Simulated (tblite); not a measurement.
**Si2NH4F3 (SMILES F[SiH2]N[SiH](F)F) at GFN1-xTB**

We compute a structure relaxation of Si2NH4F3. 

Program for the calculation: tblite 0.8.0.

14 further runs of the same task are left out: 14 set aside as unsound or not needed.

## Step 1: The structure to begin with

The species is Si2NH4F3 (10 atoms), meant as a singlet with charge 0. As SMILES, `F[SiH2]N[SiH](F)F`. The coordinates come from a PBE0-D4/def2-TZVP relaxation. This is one conformer, not always the lowest. The run starts from this shape.

Bond lengths: F1–Si2 1.597 Å, Si2–N3 1.716 Å, N3–Si4 1.699 Å, Si4–F5 1.585 Å, Si4–F6 1.586 Å, Si2–H7 1.477 Å, Si2–H8 1.478 Å, N3–H9 1.013 Å, Si4–H10 1.468 Å. Some angles: F1–Si2–N3 111.7°, Si2–N3–Si4 128.3°, N3–Si4–F5 110.8°, N3–Si4–F6 110.9°, F5–Si4–F6 104.7°, F1–Si2–H7 107.4°, F1–Si2–H8 106.4°, N3–Si2–H7 108.1°, N3–Si2–H8 109.4°, Si2–N3–H9 115.6°.

## Step 2: A geometry optimisation at GFN1-xTB

start.xyz

```xyz
10
start geometry
F     -0.694500    -2.455800     0.573300
Si    -1.044800    -1.130500    -0.246100
N      0.342900    -0.152100    -0.493100
Si     0.866500     1.183600     0.417700
F      2.346400     0.963600     0.940800
F      0.947100     2.485600    -0.483800
H     -2.014300    -0.357700     0.557200
H     -1.570700    -1.575800    -1.553300
H      0.945500    -0.432300    -1.257400
H     -0.040900     1.420300     1.547400
```

job.py

```python
import json
import numpy as np
from tblite.interface import Calculator
from tblite.interface import symbols_to_numbers
from scipy.optimize import minimize

symbols = list(map(str, np.loadtxt("start.xyz", skiprows=2, usecols=0, dtype=str, ndmin=1)))
numbers = np.array(symbols_to_numbers(symbols))
positions = np.loadtxt("start.xyz", skiprows=2, usecols=(1, 2, 3), ndmin=2) / 0.5291772

calc = Calculator("GFN1-xTB", numbers, positions, charge=0, uhf=0)
calc.set("verbosity", 0)
calc.set("accuracy", 0.01)
last, frames, energies, grads = [None], [], [], []

def fun(x):
    calc.update(x.reshape(-1, 3))
    last[0] = calc.singlepoint(last[0])
    return float(last[0].get('energy')), last[0].get('gradient').ravel()

def show(x):
    e, g = fun(x)
    frames.append(x.reshape(-1, 3).tolist())
    energies.append(e)
    grads.append(g.reshape(-1, 3).tolist())
    print(f"{len(energies) - 1:4d} {e:16.9f} {np.abs(g).max():12.3e} {np.linalg.norm(g):12.3e}")

print("step      energy/Eh       max grad     grad norm")
show(positions.ravel())
opt = minimize(fun, positions.ravel(), jac=True, method="BFGS", callback=show, options={"gtol": 3e-05, "maxiter": 500})
print("converged:", opt.success, "-", opt.message)
fun(opt.x)
result = last[0]
final = opt.x.reshape(-1, 3)
print("final geometry (angstrom)")
for s, p in zip(symbols, final * 0.529177210903):
    print(f"{s:<2} {p[0]:12.6f} {p[1]:12.6f} {p[2]:12.6f}")
print(f"E(total): {result.get('energy') * 2625.4996:.8f} kJ/mol")
eps = np.atleast_2d(result.get("orbital-energies")) * 27.211386
occ = np.atleast_2d(result.get("orbital-occupations"))
filled = occ.sum(axis=0) if eps.shape[0] == 1 else occ[0]
homo = np.nonzero(filled > 0.5)[0].max()
print(f"HOMO {eps[0, homo]:.4f} eV")
if homo + 1 < eps.shape[1]:
    print(f"LUMO {eps[0, homo + 1]:.4f} eV, gap {eps[0, homo + 1] - eps[0, homo]:.4f} eV")
mu = result.get("dipole") * 2.541746
print(f"dipole: {np.linalg.norm(mu):.4f} D, components " + " ".join(f"{c:.4f}" for c in mu))
q = result.get("charges")
print("Charges:", " ".join(f"{s}{i + 1}={c:+.4f}" for i, (s, c) in enumerate(zip(symbols, q))))
out = {k: np.asarray(result.get(k)).tolist() for k in ("energy", "gradient", "charges", "dipole", "orbital-energies", "orbital-occupations")}
out.update(symbols=symbols, positions=(positions * 0.529177210903).tolist(), final=final.tolist(), frames=frames, step_energies=energies, grads=grads, success=bool(opt.success))
json.dump(out, open("results.json", "w"))
```

Run with:

```console
python job.py
```

Output:

```text
step      energy/Eh       max grad     grad norm
   0    -24.809143686    1.921e-02    4.101e-02
   1    -24.810454342    1.193e-02    2.425e-02
   2    -24.811267614    3.649e-03    8.960e-03
   3    -24.811347094    3.571e-03    7.908e-03
   4    -24.811480284    2.607e-03    6.940e-03
   5    -24.811659129    3.232e-03    8.383e-03
   6    -24.811758538    3.802e-03    8.852e-03
   7    -24.811900768    3.455e-03    7.957e-03
   8    -24.812005289    2.736e-03    6.304e-03
   9    -24.812071039    1.868e-03    4.862e-03
  10    -24.812105174    1.778e-03    3.934e-03
  11    -24.812129344    1.621e-03    3.488e-03
  12    -24.812153524    1.711e-03    3.666e-03
  13    -24.812181970    2.278e-03    4.245e-03
  14    -24.812216827    2.355e-03    4.782e-03
  15    -24.812260171    2.178e-03    5.176e-03
  16    -24.812313690    2.673e-03    5.628e-03
  17    -24.812376624    2.455e-03    6.000e-03
  18    -24.812439115    2.443e-03    5.526e-03
  19    -24.812483063    2.339e-03    4.266e-03
  20    -24.812509742    1.413e-03    3.744e-03
  21    -24.812537907    1.616e-03    4.341e-03
  22    -24.812580803    2.504e-03    5.563e-03
  23    -24.812635081    2.611e-03    5.884e-03
  24    -24.812678792    2.387e-03    4.391e-03
  25    -24.812702245    1.293e-03    3.028e-03
  26    -24.812717742    1.341e-03    3.185e-03
  27    -24.812739283    1.821e-03    4.127e-03
  28    -24.812772177    2.201e-03    4.835e-03
  29    -24.812807603    2.198e-03    3.917e-03
  30    -24.812824209    1.070e-03    1.898e-03
  31    -24.812828571    4.989e-04    1.126e-03
  32    -24.812830502    5.220e-04    1.192e-03
  33    -24.812833736    5.833e-04    1.426e-03
  34    -24.812839031    8.630e-04    1.683e-03
  35    -24.812846495    9.627e-04    1.728e-03
  36    -24.812851000    6.183e-04    1.335e-03
  37    -24.812853722    4.840e-04    1.058e-03
  38    -24.812855868    4.338e-04    1.191e-03
  39    -24.812859404    7.346e-04    1.606e-03
  40    -24.812865538    1.164e-03    2.134e-03
  41    -24.812876266    1.580e-03    2.685e-03
  42    -24.812894224    1.918e-03    3.148e-03
  43    -24.812919396    1.887e-03    3.363e-03
  44    -24.812935624    1.172e-03    2.955e-03
  45    -24.812950699    9.795e-04    2.506e-03
  46    -24.812963927    1.185e-03    2.977e-03
  47    -24.812986089    1.895e-03    4.051e-03
  48    -24.813024905    3.062e-03    5.495e-03
  49    -24.813090516    4.565e-03    7.531e-03
  50    -24.813185916    6.262e-03    9.593e-03
  51    -24.813286713    5.938e-03    9.168e-03
  52    -24.813355058    6.352e-03    1.239e-02
  53    -24.813443004    3.524e-03    8.331e-03
  54    -24.813518914    2.391e-03    6.600e-03
  55    -24.813642195    2.466e-03    6.773e-03
  56    -24.813851541    4.091e-03    8.185e-03
  57    -24.814084088    6.854e-03    1.535e-02
  58    -24.814348666    3.762e-03    6.516e-03
  59    -24.814525253    4.806e-03    1.001e-02
  60    -24.814638039    2.891e-03    5.340e-03
  61    -24.814695679    3.032e-03    6.229e-03
  62    -24.814755208    4.851e-03    9.019e-03
  63    -24.814842138    4.117e-03    7.416e-03
  64    -24.814976890    4.953e-03    8.810e-03
  65    -24.815167881    3.695e-03    7.442e-03
  66    -24.815258685    4.694e-03    9.386e-03
  67    -24.815386395    3.267e-03    7.550e-03
  68    -24.815469136    2.247e-03    5.983e-03
  69    -24.815516947    2.247e-03    4.436e-03
  70    -24.815548888    1.895e-03    4.812e-03
  71    -24.815573481    1.679e-03    3.373e-03
  72    -24.815592147    1.221e-03    2.841e-03
  73    -24.815608315    1.096e-03    2.688e-03
  74    -24.815631730    1.574e-03    2.708e-03
  75    -24.815651967    1.100e-03    2.361e-03
  76    -24.815666653    6.571e-04    1.744e-03
  77    -24.815672779    5.952e-04    1.417e-03
  78    -24.815676531    6.535e-04    1.460e-03
  79    -24.815680509    6.703e-04    1.392e-03
  80    -24.815685534    6.468e-04    1.589e-03
  81    -24.815691609    7.991e-04    1.993e-03
  82    -24.815699405    8.927e-04    2.226e-03
  83    -24.815709796    1.008e-03    2.326e-03
  84    -24.815720235    7.001e-04    1.907e-03
  85    -24.815728723    6.183e-04    1.650e-03
  86    -24.815734476    4.974e-04    1.347e-03
  87    -24.815738704    4.291e-04    1.293e-03
  88    -24.815743176    4.051e-04    1.363e-03
  89    -24.815748222    6.648e-04    1.447e-03
  90    -24.815753806    6.506e-04    1.632e-03
  91    -24.815759119    6.291e-04    1.677e-03
  92    -24.815764958    6.043e-04    1.504e-03
  93    -24.815770627    5.537e-04    1.356e-03
  94    -24.815776274    7.822e-04    1.374e-03
  95    -24.815779878    6.483e-04    1.270e-03
  96    -24.815783433    4.988e-04    1.136e-03
  97    -24.815786245    4.614e-04    1.013e-03
  98    -24.815788647    3.559e-04    9.328e-04
  99    -24.815790380    3.895e-04    8.202e-04
 100    -24.815791869    2.834e-04    7.318e-04
 101    -24.815793508    3.368e-04    7.580e-04
 102    -24.815795455    3.409e-04    8.089e-04
 103    -24.815797102    2.975e-04    6.606e-04
 104    -24.815797863    1.626e-04    3.789e-04
 105    -24.815798068    1.130e-04    2.617e-04
 106    -24.815798181    1.073e-04    2.697e-04
 107    -24.815798359    1.259e-04    2.951e-04
 108    -24.815798615    1.305e-04    3.095e-04
 109    -24.815798805    9.891e-05    2.164e-04
 110    -24.815798878    3.670e-05    9.990e-05
 111    -24.815798894    3.156e-05    7.911e-05
 112    -24.815798905    3.010e-05    8.419e-05
 113    -24.815798924    3.496e-05    1.012e-04
 114    -24.815798958    5.370e-05    1.310e-04
 115    -24.815799018    7.849e-05    1.752e-04
 116    -24.815799123    1.132e-04    2.404e-04
 117    -24.815799297    1.587e-04    3.302e-04
 118    -24.815799571    2.107e-04    4.393e-04
 119    -24.815799963    2.433e-04    5.232e-04
 120    -24.815800466    2.211e-04    5.063e-04
 121    -24.815801052    1.467e-04    3.822e-04
 122    -24.815801403    1.415e-04    3.400e-04
 123    -24.815801637    1.394e-04    3.751e-04
 124    -24.815801922    1.957e-04    4.381e-04
 125    -24.815802401    2.389e-04    5.330e-04
 126    -24.815803240    2.722e-04    6.642e-04
 127    -24.815804744    3.744e-04    8.409e-04
 128    -24.815807437    5.285e-04    1.082e-03
 129    -24.815811741    7.047e-04    1.500e-03
 130    -24.815816168    9.593e-04    2.239e-03
 131    -24.815822006    7.544e-04    1.636e-03
 132    -24.815831208    5.696e-04    1.120e-03
 133    -24.815835799    7.809e-04    1.717e-03
 134    -24.815836123    4.576e-04    1.103e-03
 135    -24.815838590    2.592e-04    6.072e-04
 136    -24.815840416    4.100e-04    7.947e-04
 137    -24.815841353    5.152e-04    8.972e-04
 138    -24.815842978    4.828e-04    8.238e-04
 139    -24.815845533    5.242e-04    8.893e-04
 140    -24.815848714    2.962e-04    5.241e-04
 141    -24.815849575    4.744e-04    8.095e-04
 142    -24.815850842    3.442e-04    6.749e-04
 143    -24.815851859    1.455e-04    3.688e-04
 144    -24.815852250    8.533e-05    1.833e-04
 145    -24.815852343    7.550e-05    1.692e-04
 146    -24.815852391    3.083e-05    6.642e-05
 147    -24.815852401    7.969e-06    1.998e-05
converged: True - Optimization terminated successfully.
final geometry (angstrom)
F     -1.005121    -2.639008    -0.005531
Si    -1.111969    -1.110106    -0.426495
N      0.349841    -0.331046     0.124697
Si     0.915554     1.293450     0.383935
F      2.444360     1.392890    -0.024691
F      0.088500     2.285443    -0.526919
H     -2.269613    -0.578234     0.251431
H     -1.214012    -1.122097    -1.866321
H      1.063735    -1.015015     0.364201
H      0.821925     1.772622     1.728396
E(total): -65154.01055213 kJ/mol
HOMO -11.4593 eV
LUMO -4.5770 eV, gap 6.8823 eV
dipole: 1.1969 D, components 0.2624 -0.6040 0.9995
Charges: F1=-0.2418 Si2=+0.4510 N3=-0.4076 Si4=+0.5595 F5=-0.2341 F6=-0.2274 H7=-0.0541 H8=-0.0526 H9=+0.2314 H10=-0.0243
```

Run time: 5.7 s. Hardware: 1 thread of Intel Xeon at 2.50GHz (Skylake/Cascade Lake), shared host.

The path in brief:

| step | energy from the first frame kept (eV) | largest force (eV/Å) |
| --- | --- | --- |
| 0 | 0.0000 | 1.2629 |
| 6 | -0.0712 | 0.2473 |
| 12 | -0.0819 | 0.1135 |
| 18 | -0.0897 | 0.1403 |
| 24 | -0.0962 | 0.1297 |
| 30 | -0.1002 | 0.0556 |
| 36 | -0.1009 | 0.0321 |
| 42 | -0.1021 | 0.1010 |
| 48 | -0.1056 | 0.1627 |
| 54 | -0.1191 | 0.1460 |
| 60 | -0.1495 | 0.1641 |
| 66 | -0.1664 | 0.2801 |
| 72 | -0.1755 | 0.0725 |
| 78 | -0.1778 | 0.0384 |
| 84 | -0.1790 | 0.0487 |
| 90 | -0.1799 | 0.0412 |
| 96 | -0.1807 | 0.0287 |
| 102 | -0.1810 | 0.0224 |
| 108 | -0.1811 | 0.0093 |
| 114 | -0.1811 | 0.0034 |
| 120 | -0.1811 | 0.0159 |
| 126 | -0.1812 | 0.0175 |
| 132 | -0.1820 | 0.0333 |
| 138 | -0.1823 | 0.0257 |
| 144 | -0.1825 | 0.0044 |
| 147 | -0.1826 | 0.0006 |

After the run. Bond lengths: F1–Si2 1.589 Å, Si2–N3 1.746 Å, N3–Si4 1.740 Å, Si4–F5 1.586 Å, Si4–F6 1.580 Å, Si2–H7 1.443 Å, Si2–H8 1.443 Å, N3–H9 1.017 Å, Si4–H10 1.430 Å. Some angles: F1–Si2–N3 106.8°, Si2–N3–Si4 137.4°, N3–Si4–F5 109.5°, N3–Si4–F6 109.3°, F5–Si4–F6 108.5°, F1–Si2–H7 106.5°, F1–Si2–H8 105.1°, N3–Si2–H7 111.0°, N3–Si2–H8 112.2°, Si2–N3–H9 111.2°.

## Step 3: What came out

Level: GFN1-xTB.

```
               quantity         value
total energy at the end  -24.81585 Eh
          dipole moment        1.20 D
            HOMO energy     -11.46 eV
            LUMO energy      -4.58 eV
          HOMO–LUMO gap       6.88 eV
```

In words: At the final geometry: Bond lengths: F1–Si2 1.589 Å, Si2–N3 1.746 Å, N3–Si4 1.740 Å, Si4–F5 1.586 Å, Si4–F6 1.580 Å, Si2–H7 1.443 Å, Si2–H8 1.443 Å, N3–H9 1.017 Å, Si4–H10 1.430 Å. Some angles: F1–Si2–N3 106.8°, Si2–N3–Si4 137.4°, N3–Si4–F5 109.5°, N3–Si4–F6 109.3°, F5–Si4–F6 108.5°, F1–Si2–H7 106.5°, F1–Si2–H8 105.1°, N3–Si2–H7 111.0°, N3–Si2–H8 112.2°, Si2–N3–H9 111.2°. The optimisation took 147 steps and changed the energy by -0.183 eV. Mulliken charges run from -0.41 on N3 to +0.56 on Si4.
